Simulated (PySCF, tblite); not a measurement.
# BeCl₂H₆N₂: changes of charge

Aim: compute the changes of charge of BeCl₂H₆N₂ (`[NH3]->[Be](<-[NH3])([Cl])[Cl]`).

Computed with tblite 0.8.0 and PySCF 2.14.0 and routines of our own; the level stands in each step. Atoms count from 0.

## (1) The system as given

11 atoms, charge 0, multiplicity 1; geometry from: start built from the parent or by distance geometry.

## (2) Optimising the geometry with GFN2-xTB

What the job is given:

```
{"job": {"kind": "relax", "xc": "GFN2-xTB", "basis": "xTB"}, "charge": 0, "multiplicity": 1}
Be     0.688300    -0.002200     0.461200
Cl     0.260600     0.016800     2.305700
Cl     2.299600    -0.001700    -0.546200
N     -0.293900     1.481000    -0.231400
H     -1.269800     1.499700     0.076200
H     -0.236400     1.569600    -1.226600
H      0.161300     2.282400     0.189100
N     -0.275900    -1.460500    -0.188800
H     -0.367900    -1.520300    -1.204300
H     -1.212800    -1.582000     0.233000
H      0.257700    -2.277500     0.080100
```

The run is started by

```
OMP_NUM_THREADS=1 python redox_run.py task.json out
```

This one command runs all jobs of the session in turn.

What it wrote:

```text
step      E/eV     max force
  0    -511.37823    0.863
  1    -511.39386    0.365
  2    -511.39648    0.118
  3    -511.39795    0.108
  4    -511.39886    0.075
  5    -511.39908    0.031
  6    -511.39917    0.026
  7    -511.39927    0.038
  8    -511.39937    0.041
  9    -511.39943    0.024
 10    -511.39945    0.011
 11    -511.39947    0.016
 12    -511.39949    0.019
 13    -511.39951    0.012
 14    -511.39952    0.008
```

The steps of the relaxation:

| step | energy from step 0 (eV) | largest force (eV/Å) |
| --- | --- | --- |
| 0 | 0.0000 | 0.8632 |
| 1 | -0.0156 | 0.3651 |
| 2 | -0.0183 | 0.1180 |
| 3 | -0.0197 | 0.1081 |
| 4 | -0.0206 | 0.0749 |
| 5 | -0.0209 | 0.0310 |
| 6 | -0.0209 | 0.0256 |
| 7 | -0.0210 | 0.0380 |
| 8 | -0.0211 | 0.0406 |
| 9 | -0.0212 | 0.0244 |
| 10 | -0.0212 | 0.0114 |
| 11 | -0.0212 | 0.0159 |
| 12 | -0.0213 | 0.0191 |
| 13 | -0.0213 | 0.0122 |
| 14 | -0.0213 | 0.0084 |

Distances of close pairs at the start and the end, largest changes first:

| bond | before (Å) | after (Å) | change (Å) |
| --- | --- | --- | --- |
| Be0–N3 | 1.909 | 1.879 | -0.030 |
| N7–H9 | 1.035 | 1.014 | -0.020 |
| Be0–N7 | 1.865 | 1.879 | +0.014 |
| N3–H5 | 1.001 | 1.014 | +0.013 |
| Be0–Cl1 | 1.894 | 1.906 | +0.012 |
| N3–H4 | 1.023 | 1.014 | -0.009 |
| N7–H8 | 1.021 | 1.014 | -0.007 |
| N7–H10 | 1.012 | 1.015 | +0.003 |

The next job starts from the end point, and lists it.

## (3) Harmonic vibrations with GFN2-xTB

What the job is given:

```
{"job": {"kind": "ir", "xc": "GFN2-xTB", "basis": "xTB"}, "charge": 0, "multiplicity": 1}
Be     0.674983     0.005698     0.459708
Cl     0.264254     0.017826     2.320636
Cl     2.289150     0.001000    -0.545972
N     -0.289970     1.466820    -0.220615
H     -1.261240     1.498806     0.068869
H     -0.237013     1.571259    -1.228090
H      0.163669     2.279037     0.184704
N     -0.284213    -1.470085    -0.197369
H     -0.373886    -1.517156    -1.206365
H     -1.199830    -1.572835     0.226635
H      0.264945    -2.275039     0.085930
```

What it wrote:

```text
mode    cm-1     km/mol
  1     -38.7      0.08
  2      25.3      0.77
  3     114.3     28.24
  4     122.0      0.01
  5     153.9     18.67
  6     173.9      0.29
  7     198.2     20.61
  8     331.7      5.16
  9     409.0      5.29
 10     414.3      5.05
 11     467.2     24.68
 12     493.2      0.15
 13     545.4    154.09
 14     573.0    267.43
 15     712.0    429.15
 16    1251.7    423.78
 17    1265.8    217.84
 18    1501.6     25.44
 19    1510.3     79.75
 20    1529.1      0.11
 21    1533.6    107.48
 22    3439.9      3.41
 23    3442.4     14.51
 24    3449.2     19.70
 25    3450.7     67.41
 26    3454.6      2.18
 27    3455.9      4.47
ZPE 203.706  H(298)-E 231.812  G(298)-E 114.672 kJ/mol  S 392.89 J/(mol K)
```

Hardware: 1 thread of Arm Neoverse V2, shared host.

The strongest bands and the atoms that carry them (share of the mass-weighted mode):

| cm⁻¹ | km/mol | atoms |
| --- | --- | --- |
| 545 | 154.1 | Be0 54 %, H10 13 %, H6 13 % |
| 573 | 267.4 | Be0 37 %, H6 14 %, H10 14 % |
| 712 | 429.1 | Be0 70 % |
| 1252 | 423.8 | H10 16 %, H9 15 %, H8 14 %, H6 14 % |
| 1266 | 217.8 | H6 15 %, H5 15 %, H4 15 %, H10 14 % |
| 1510 | 79.8 | H5 23 %, H4 21 %, H9 21 %, H8 20 % |
| 1534 | 107.5 | H10 28 %, H6 26 %, H9 11 %, H5 10 % |
| 3451 | 67.4 | H6 40 %, H10 32 %, H5 12 % |

## (4) Geometry optimisation at PBE-D3(BJ)/ma-def2-SVP

Settings changed since step 3:

```diff
@@ -1,2 +1,2 @@
-{"job": {"kind": "ir", "xc": "GFN2-xTB", "basis": "xTB"}, "charge": 0, "multiplicity": 1}
+{"job": {"xc": "PBE", "basis": "ma-def2-SVP", "d3": "d3bj", "grid": 1, "kind": "geom"}, "charge": 0, "multiplicity": 1}
 Be     0.674983     0.005698     0.459708
```

What it wrote:

```text
step   0  E = -1047.56337938  max force = 0.024018
step   1  E = -1047.56863869  max force = 0.011215
step   2  E = -1047.56971574  max force = 0.002036
step   3  E = -1047.56983210  max force = 0.000559
step   4  E = -1047.56984338  max force = 0.000169
optimisation converged
```

It took 23 s on 1 thread of Arm Neoverse V2, shared host.

Along the way:

| step | energy from step 0 (eV) | largest force component (eV/Å) |
| --- | --- | --- |
| 0 | 0.0000 | 1.2351 |
| 1 | -0.1431 | 0.5767 |
| 2 | -0.1724 | 0.1047 |
| 3 | -0.1756 | 0.0287 |
| 4 | -0.1759 | 0.0087 |

Distances of close pairs at the start and the end, largest changes first:

| bond | before (Å) | after (Å) | change (Å) |
| --- | --- | --- | --- |
| Be0–Cl2 | 1.902 | 1.997 | +0.095 |
| Be0–Cl1 | 1.906 | 1.997 | +0.091 |
| Be0–N3 | 1.879 | 1.798 | -0.080 |
| Be0–N7 | 1.879 | 1.799 | -0.080 |
| N3–H6 | 1.015 | 1.032 | +0.017 |
| N7–H10 | 1.015 | 1.032 | +0.017 |
| N3–H4 | 1.014 | 1.030 | +0.016 |
| N7–H9 | 1.014 | 1.030 | +0.016 |

The end geometry stands in the next job.

| at the end point | value |
| --- | --- |
| point group (found at 0.08 Å tolerance) | C2 |
| rotational constants (GHz, main isotopes) | 2.926, 1.651, 1.607 |
| dipole moment (D) | 7.91 |

## (5) Single point (BeCl2H6N2): BP86-D3(BJ)/ma-def2-SVP

Geometry: PBE-D3(BJ)/ma-def2-SVP.

What the job is given:

```
{"job": {"kind": "sp", "xc": "BP86", "basis": "ma-def2-SVP", "d3": "d3bj", "grid": 2}, "charge": 0, "multiplicity": 1}
Be     0.539368     0.003151     0.380372
Cl     0.242243     0.003826     2.354939
Cl     2.313703     0.004446    -0.535458
N     -0.291381     1.483029    -0.214480
H     -1.266706     1.596451     0.096697
H     -0.236810     1.629501    -1.232679
H      0.244516     2.248980     0.221607
N     -0.290797    -1.479879    -0.210010
H     -0.341686    -1.585886    -1.233239
H     -1.223821    -1.635462     0.198011
H      0.311415    -2.244210     0.132274
```

What it wrote:

```text
coarse grid: 10160 points
cycle   1  E = -1048.0057459389  dE =  5.976e-02  |g| = 5.449e-01  |ddm| = 4.807e+00
cycle   2  E = -1047.9282443980  dE =  7.750e-02  |g| = 8.061e-01  |ddm| = 2.709e+00
cycle   3  E = -1048.0910114231  dE = -1.628e-01  |g| = 6.366e-02  |ddm| = 1.466e+00
cycle   4  E = -1048.0917498016  dE = -7.384e-04  |g| = 3.588e-02  |ddm| = 1.798e-01
cycle   5  E = -1048.0920406589  dE = -2.909e-04  |g| = 5.428e-03  |ddm| = 6.543e-02
cycle   6  E = -1048.0920479733  dE = -7.314e-06  |g| = 1.527e-03  |ddm| = 2.631e-02
final grid: 88736 points
cycle   7  E = -1048.2121316595  dE = -8.507e-05  |g| = 4.565e-03  |ddm| = 5.993e-02
cycle   8  E = -1048.2121293717  dE =  2.288e-06  |g| = 5.354e-03  |ddm| = 3.722e-02
cycle   9  E = -1048.2121372974  dE = -7.926e-06  |g| = 5.468e-04  |ddm| = 1.990e-02
cycle  10  E = -1048.2121374372  dE = -1.398e-07  |g| = 5.140e-05  |ddm| = 2.132e-03
cycle  11  E = -1048.2121374378  dE = -6.448e-10  |g| = 3.082e-05  |ddm| = 2.954e-04
converged SCF energy = -1048.2121374378
```

It took 5.3 s on 1 thread of Arm Neoverse V2, shared host.

## (6) Single point (BeCl2H6N2− (doublet)): BP86-D3(BJ)/ma-def2-SVP

Geometry: PBE-D3(BJ)/ma-def2-SVP, that of another charge or spin state.

Settings changed since step 5:

```diff
@@ -1,2 +1,2 @@
-{"job": {"kind": "sp", "xc": "BP86", "basis": "ma-def2-SVP", "d3": "d3bj", "grid": 2}, "charge": 0, "multiplicity": 1}
+{"job": {"kind": "sp", "xc": "BP86", "basis": "ma-def2-SVP", "d3": "d3bj", "grid": 2}, "charge": -1, "multiplicity": 2}
 Be     0.539368     0.003151     0.380372
```

What it wrote:

```text
final grid: 88736 points
cycle   1  E = -1048.2122203738  dE = -1.731e-03  |g| = 1.526e-01  |ddm| = 4.123e+00
cycle   2  E = -1048.1860771911  dE =  2.614e-02  |g| = 2.875e-01  |ddm| = 2.553e+00
cycle   3  E = -1048.2250137493  dE = -3.894e-02  |g| = 1.666e-02  |ddm| = 1.251e+00
cycle   4  E = -1048.2251926726  dE = -1.789e-04  |g| = 4.480e-03  |ddm| = 2.727e-01
cycle   5  E = -1048.2252044288  dE = -1.176e-05  |g| = 9.819e-04  |ddm| = 5.760e-02
cycle   6  E = -1048.2252050348  dE = -6.060e-07  |g| = 3.457e-04  |ddm| = 1.968e-02
cycle   7  E = -1048.2252051533  dE = -1.185e-07  |g| = 1.043e-04  |ddm| = 8.791e-03
cycle   8  E = -1048.2252051623  dE = -8.974e-09  |g| = 3.176e-05  |ddm| = 2.740e-03
converged SCF energy = -1048.2252051623
```

Wall time 6.3 s (1 thread of Arm Neoverse V2, shared host).

## (7) Optimising the geometry with GFN2-xTB

This step treats BeCl₂H₆N₂− (doublet).

What the job is given:

```
{"job": {"kind": "relax", "xc": "GFN2-xTB", "basis": "xTB"}, "charge": -1, "multiplicity": 2}
Be     0.555600    -0.003000     0.375100
Cl     0.231500     0.012500     2.331900
Cl     2.331200    -0.003200    -0.532300
N     -0.293900     1.497700    -0.235100
H     -1.269900     1.592600     0.108000
H     -0.247800     1.627800    -1.241500
H      0.244900     2.254800     0.210600
N     -0.279300    -1.470900    -0.205000
H     -0.332700    -1.592700    -1.234500
H     -1.233200    -1.638100     0.203300
H      0.304500    -2.248200     0.125400
```

What it wrote:

```text
step      E/eV     max force
  0    -511.42347    2.713
  1    -511.86887    1.744
  2    -512.16446    0.957
  3    -512.22975    1.095
  4    -512.46483    3.215
  5    -512.34757    4.262
  6    -512.71528    3.567
  7    -513.05459    3.996
  8    -513.03664   12.421
  9    -513.94502    3.330
 10    -514.25150    2.734
 11    -514.73234    2.019
 12    -514.80575    1.108
 13    -514.84760    0.401
 14    -514.86733    0.584
 15    -514.89550    0.670
 16    -514.91571    0.452
 17    -514.93527    0.411
 18    -514.95613    0.606
 19    -514.98772    0.887
 20    -515.01696    0.737
 21    -515.03224    0.394
 22    -515.04182    0.381
 23    -515.05059    0.348
 24    -515.05721    0.381
 25    -515.06220    0.255
 26    -515.06502    0.146
 27    -515.06738    0.193
 28    -515.07099    0.289
 29    -515.07589    0.290
 30    -515.08019    0.194
 31    -515.08428    0.171
 32    -515.08934    0.288
 33    -515.09667    0.459
 34    -515.10766    0.571
 35    -515.12103    0.517
 36    -515.13316    0.319
 37    -515.14465    0.245
 38    -515.15805    0.325
 39    -515.17042    0.336
 40    -515.18021    0.266
 41    -515.18846    0.306
 42    -515.19677    0.353
 43    -515.20699    0.475
 44    -515.21929    0.737
 45    -515.23400    0.362
 46    -515.24362    0.306
 47    -515.24954    0.259
 48    -515.25677    0.284
 49    -515.26340    0.311
 50    -515.27167    0.402
 51    -515.27743    0.407
 52    -515.28237    0.208
 53    -515.28509    0.103
 54    -515.28701    0.151
 55    -515.28879    0.150
 56    -515.29208    0.155
 57    -515.29494    0.179
 58    -515.29786    0.174
 59    -515.30047    0.174
 60    -515.30417    0.181
 61    -515.30922    0.211
 62    -515.31377    0.177
 63    -515.31648    0.100
 64    -515.31794    0.125
 65    -515.31949    0.107
 66    -515.32244    0.123
 67    -515.32678    0.186
 68    -515.33126    0.205
 69    -515.33528    0.166
 70    -515.33790    0.182
 71    -515.34042    0.175
 72    -515.34319    0.172
 73    -515.34849    0.199
 74    -515.35200    0.210
 75    -515.35561    0.241
 76    -515.35932    0.221
 77    -515.36361    0.238
 78    -515.36897    0.261
 79    -515.37285    0.224
 80    -515.37589    0.111
 81    -515.37700    0.095
 82    -515.37844    0.103
 83    -515.37938    0.119
 84    -515.38076    0.108
 85    -515.38247    0.143
 86    -515.38435    0.174
 87    -515.38616    0.119
 88    -515.38778    0.105
 89    -515.38895    0.097
 90    -515.38993    0.101
 91    -515.39087    0.098
 92    -515.39167    0.063
 93    -515.39207    0.043
 94    -515.39222    0.046
 95    -515.39237    0.047
 96    -515.39265    0.048
 97    -515.39305    0.041
 98    -515.39342    0.039
 99    -515.39368    0.040
100    -515.39387    0.047
101    -515.39410    0.052
102    -515.39443    0.049
103    -515.39477    0.047
104    -515.39502    0.052
105    -515.39519    0.038
106    -515.39533    0.029
107    -515.39550    0.034
108    -515.39576    0.040
109    -515.39601    0.043
110    -515.39613    0.025
111    -515.39617    0.022
112    -515.39623    0.023
113    -515.39634    0.039
114    -515.39650    0.047
115    -515.39665    0.039
116    -515.39672    0.020
117    -515.39674    0.009
```

Hardware: 1 thread of Arm Neoverse V2, shared host.

Step by step: (not every step is listed) (the energy doesn't fall at every step)

| step | energy from step 0 (eV) | largest force (eV/Å) |
| --- | --- | --- |
| 0 | 0.0000 | 2.7131 |
| 1 | -0.4454 | 1.7444 |
| 2 | -0.7410 | 0.9570 |
| 3 | -0.8063 | 1.0953 |
| 4 | -1.0414 | 3.2150 |
| 5 | -0.9241 | 4.2620 |
| 6 | -1.2918 | 3.5670 |
| 7 | -1.6311 | 3.9962 |
| 8 | -1.6132 | 12.4208 |
| 18 | -3.5327 | 0.6062 |
| 28 | -3.6475 | 0.2892 |
| 38 | -3.7346 | 0.3253 |
| 48 | -3.8333 | 0.2845 |
| 58 | -3.8744 | 0.1745 |
| 68 | -3.9078 | 0.2052 |
| 78 | -3.9455 | 0.2611 |
| 88 | -3.9643 | 0.1047 |
| 98 | -3.9699 | 0.0391 |
| 108 | -3.9723 | 0.0395 |
| 112 | -3.9728 | 0.0229 |
| 113 | -3.9729 | 0.0392 |
| 114 | -3.9730 | 0.0474 |
| 115 | -3.9732 | 0.0393 |
| 116 | -3.9732 | 0.0196 |
| 117 | -3.9733 | 0.0095 |

Close pairs (by a distance rule), those that changed most:

| bond | before (Å) | after (Å) | change (Å) |
| --- | --- | --- | --- |
| N7–H9 | 1.051 | 2.056 | +1.005 |
| Be0–N7 | 1.786 | 1.668 | -0.117 |
| Be0–N3 | 1.829 | 1.884 | +0.055 |
| N7–H8 | 1.038 | 1.006 | -0.032 |
| N7–H10 | 1.027 | 1.006 | -0.020 |
| Be0–Cl2 | 1.994 | 1.975 | -0.019 |
| N3–H6 | 1.031 | 1.012 | -0.019 |
| N3–H4 | 1.039 | 1.028 | -0.011 |

The final coordinates are the input of the step that follows.

## (8) Harmonic vibrations with GFN2-xTB

What the job is given:

```
{"job": {"kind": "ir", "xc": "GFN2-xTB", "basis": "xTB"}, "charge": -1, "multiplicity": 2}
Be     0.886632    -0.043981     0.320414
Cl     1.167525     0.234215     2.254633
Cl     2.356910     0.246584    -0.965903
N     -0.340584     1.311775    -0.133511
H     -1.096051     0.673945    -0.414684
H     -0.082811     1.892975    -0.920498
H     -0.659544     1.892891     0.630730
N      0.000410    -1.418222    -0.009785
H      0.088354    -1.971503    -0.845736
H     -1.841851    -0.809198    -0.690856
H     -0.468099    -1.980193     0.681302
```

What it wrote:

```text
mode    cm-1     km/mol
  1     116.1      4.38
  2     121.8      4.12
  3     131.5     35.13
  4     157.7     16.16
  5     205.4      7.90
  6     235.1      9.40
  7     297.9     15.54
  8     341.8     22.70
  9     375.6      1.62
 10     450.9     49.66
 11     476.5     18.63
 12     485.9    131.04
 13     541.7     83.52
 14     547.9     18.46
 15     646.5    134.93
 16     661.9    415.49
 17     722.0    333.05
 18     786.7    150.26
 19    1205.2    282.19
 20    1510.4     19.54
 21    1522.8     58.42
 22    1543.0     72.26
 23    3111.0    337.26
 24    3460.2      9.66
 25    3477.1      0.13
 26    3495.6      1.92
 27    3520.1     27.65
ZPE 180.327  H(298)-E 207.305  G(298)-E 91.068 kJ/mol  S 389.86 J/(mol K)
```

Hardware: 1 thread of Arm Neoverse V2, shared host.

Which atoms move in the most intense modes:

| cm⁻¹ | km/mol | atoms |
| --- | --- | --- |
| 486 | 131.0 | H9 43 %, N7 15 %, H8 13 %, H10 12 % |
| 542 | 83.5 | H4 32 %, H5 15 %, H6 15 %, H9 13 % |
| 646 | 134.9 | H9 41 %, H8 19 %, H10 19 % |
| 662 | 415.5 | Be0 47 %, H10 16 %, H8 16 % |
| 722 | 333.1 | Be0 64 %, N7 18 % |
| 787 | 150.3 | H9 88 % |
| 1205 | 282.2 | H4 43 %, H5 22 %, H6 22 %, N3 13 % |
| 3111 | 337.3 | H4 93 % |

## (9) Optimising the geometry at PBE-D3(BJ)/ma-def2-SVP

This step treats BeCl2H6N2− (doublet).

What the job is given:

```
{"job": {"xc": "PBE", "basis": "ma-def2-SVP", "d3": "d3bj", "grid": 1, "kind": "geom"}, "charge": -1, "multiplicity": 2}
Be     0.539368     0.003151     0.380372
Cl     0.242243     0.003826     2.354939
Cl     2.313703     0.004446    -0.535458
N     -0.291381     1.483029    -0.214480
H     -1.266706     1.596451     0.096697
H     -0.236810     1.629501    -1.232679
H      0.244516     2.248980     0.221607
N     -0.290797    -1.479879    -0.210010
H     -0.341686    -1.585886    -1.233239
H     -1.223821    -1.635462     0.198011
H      0.311415    -2.244210     0.132274
```

What it wrote:

```text
step   0  E = -1047.58251669  max force = 0.009982
step   1  E = -1047.56328231  max force = 0.046702
step   2  E = -1047.58066765  max force = 0.022566
step   3  E = -1047.58364895  max force = 0.012783
step   4  E = -1047.58231211  max force = 0.026314
step   5  E = -1047.58396092  max force = 0.006846
step   6  E = -1047.58386567  max force = 0.011132
step   7  E = -1047.58428570  max force = 0.005005
step   8  E = -1047.58250410  max force = 0.032814
step   9  E = -1047.58404346  max force = 0.013378
step  10  E = -1047.58436273  max force = 0.004772
step  11  E = -1047.58444932  max force = 0.001528
step  12  E = -1047.58448166  max force = 0.003897
step  13  E = -1047.58452084  max force = 0.002736
step  14  E = -1047.58453706  max force = 0.001796
step  15  E = -1047.58453679  max force = 0.001914
step  16  E = -1047.58453689  max force = 0.001713
step  17  E = -1047.58454672  max force = 0.000683
step  18  E = -1047.58454886  max force = 0.000580
step  19  E = -1047.58454884  max force = 0.000802
step  20  E = -1047.58454978  max force = 0.000334
optimisation converged
```

It took 1.9 min on 1 thread of Arm Neoverse V2, shared host.

Along the way: (the energy doesn't fall at every step)

| step | energy from step 0 (eV) | largest force component (eV/Å) |
| --- | --- | --- |
| 0 | 0.0000 | 0.5133 |
| 1 | 0.5234 | 2.4015 |
| 2 | 0.0503 | 1.1604 |
| 3 | -0.0308 | 0.6573 |
| 4 | 0.0056 | 1.3531 |
| 5 | -0.0393 | 0.3520 |
| 6 | -0.0367 | 0.5724 |
| 7 | -0.0481 | 0.2574 |
| 8 | 0.0003 | 1.6874 |
| 9 | -0.0415 | 0.6879 |
| 10 | -0.0502 | 0.2454 |
| 11 | -0.0526 | 0.0786 |
| 12 | -0.0535 | 0.2004 |
| 13 | -0.0545 | 0.1407 |
| 14 | -0.0550 | 0.0924 |
| 15 | -0.0550 | 0.0984 |
| 16 | -0.0550 | 0.0881 |
| 17 | -0.0552 | 0.0351 |
| 18 | -0.0553 | 0.0298 |
| 19 | -0.0553 | 0.0412 |
| 20 | -0.0553 | 0.0172 |

Distances of close pairs at the start and the end, largest changes first:

| bond | before (Å) | after (Å) | change (Å) |
| --- | --- | --- | --- |
| Be0–Cl1 | 1.997 | 2.023 | +0.026 |
| Be0–Cl2 | 1.997 | 2.022 | +0.025 |
| Be0–N7 | 1.799 | 1.780 | -0.019 |
| Be0–N3 | 1.798 | 1.779 | -0.019 |
| N7–H8 | 1.030 | 1.037 | +0.007 |
| N3–H5 | 1.030 | 1.037 | +0.006 |
| N7–H9 | 1.030 | 1.036 | +0.006 |
| N3–H4 | 1.030 | 1.036 | +0.006 |

The final coordinates are the input of the step that follows.

| at the end point | value |
| --- | --- |
| rotational constants (GHz, main isotopes) | 2.786, 1.719, 1.569 |
| ⟨S²⟩ | 0.750 |

## (10) Single point (BeCl₂H₆N₂): BP86-D3(BJ)/ma-def2-SVP

Geometry: PBE-D3(BJ)/ma-def2-SVP, that of another charge or spin state.

What the job is given:

```
{"job": {"kind": "sp", "xc": "BP86", "basis": "ma-def2-SVP", "d3": "d3bj", "grid": 2}, "charge": 0, "multiplicity": 1}
Be     0.553723    -0.003457     0.426914
Cl     0.289616    -0.024559     2.432765
Cl     2.421176    -0.002078    -0.347715
N     -0.278867     1.435327    -0.207724
H     -1.270664     1.499771     0.085132
H     -0.260028     1.494353    -1.242406
H      0.200352     2.278674     0.152269
N     -0.289074    -1.424299    -0.235255
H     -0.346871    -1.426904    -1.270592
H     -1.254366    -1.529174     0.126792
H      0.235360    -2.273420     0.037385
```

What it wrote:

```text
coarse grid: 10160 points
cycle   1  E = -1048.0020216674  dE =  3.885e-02  |g| = 5.482e-01  |ddm| = 4.643e+00
cycle   2  E = -1047.9175191546  dE =  8.450e-02  |g| = 8.204e-01  |ddm| = 2.962e+00
cycle   3  E = -1048.0906740547  dE = -1.732e-01  |g| = 5.549e-02  |ddm| = 1.720e+00
cycle   4  E = -1048.0911358862  dE = -4.618e-04  |g| = 3.676e-02  |ddm| = 1.486e-01
cycle   5  E = -1048.0914418053  dE = -3.059e-04  |g| = 6.135e-03  |ddm| = 6.258e-02
cycle   6  E = -1048.0914511269  dE = -9.322e-06  |g| = 1.614e-03  |ddm| = 2.728e-02
final grid: 88736 points
cycle   7  E = -1048.2098506447  dE = -9.089e-05  |g| = 4.736e-03  |ddm| = 6.885e-02
cycle   8  E = -1048.2098467151  dE =  3.930e-06  |g| = 5.998e-03  |ddm| = 3.671e-02
cycle   9  E = -1048.2098570843  dE = -1.037e-05  |g| = 4.026e-04  |ddm| = 1.936e-02
cycle  10  E = -1048.2098570090  dE =  7.530e-08  |g| = 8.200e-05  |ddm| = 1.759e-03
cycle  11  E = -1048.2098570107  dE = -1.674e-09  |g| = 3.849e-05  |ddm| = 3.863e-04
converged SCF energy = -1048.2098570107
```

Run time: 5.3 s. Hardware: 1 thread of Arm Neoverse V2, shared host.

## (11) Single point (BeCl₂H₆N₂− (doublet)): BP86-D3(BJ)/ma-def2-SVP

Geometry: PBE-D3(BJ)/ma-def2-SVP.

Settings changed since step 10:

```diff
@@ -1,2 +1,2 @@
-{"job": {"kind": "sp", "xc": "BP86", "basis": "ma-def2-SVP", "d3": "d3bj", "grid": 2}, "charge": 0, "multiplicity": 1}
+{"job": {"kind": "sp", "xc": "BP86", "basis": "ma-def2-SVP", "d3": "d3bj", "grid": 2}, "charge": -1, "multiplicity": 2}
 Be     0.553723    -0.003457     0.426914
```

What it wrote:

```text
final grid: 88736 points
cycle   1  E = -1048.2121199874  dE = -5.199e-04  |g| = 1.661e-01  |ddm| = 4.400e+00
cycle   2  E = -1048.1806516730  dE =  3.147e-02  |g| = 3.133e-01  |ddm| = 2.875e+00
cycle   3  E = -1048.2273937127  dE = -4.674e-02  |g| = 1.890e-02  |ddm| = 1.379e+00
cycle   4  E = -1048.2276234450  dE = -2.297e-04  |g| = 4.670e-03  |ddm| = 3.064e-01
cycle   5  E = -1048.2276354743  dE = -1.203e-05  |g| = 1.060e-03  |ddm| = 5.702e-02
cycle   6  E = -1048.2276361410  dE = -6.666e-07  |g| = 3.572e-04  |ddm| = 1.774e-02
cycle   7  E = -1048.2276362589  dE = -1.179e-07  |g| = 1.163e-04  |ddm| = 8.186e-03
cycle   8  E = -1048.2276362692  dE = -1.027e-08  |g| = 3.815e-05  |ddm| = 2.932e-03
cycle   9  E = -1048.2276362700  dE = -8.938e-10  |g| = 1.458e-05  |ddm| = 8.456e-04
converged SCF energy = -1048.2276362700
```

Wall time 7.1 s (1 thread of Arm Neoverse V2, shared host).

(Continued in part 2 of 2.)
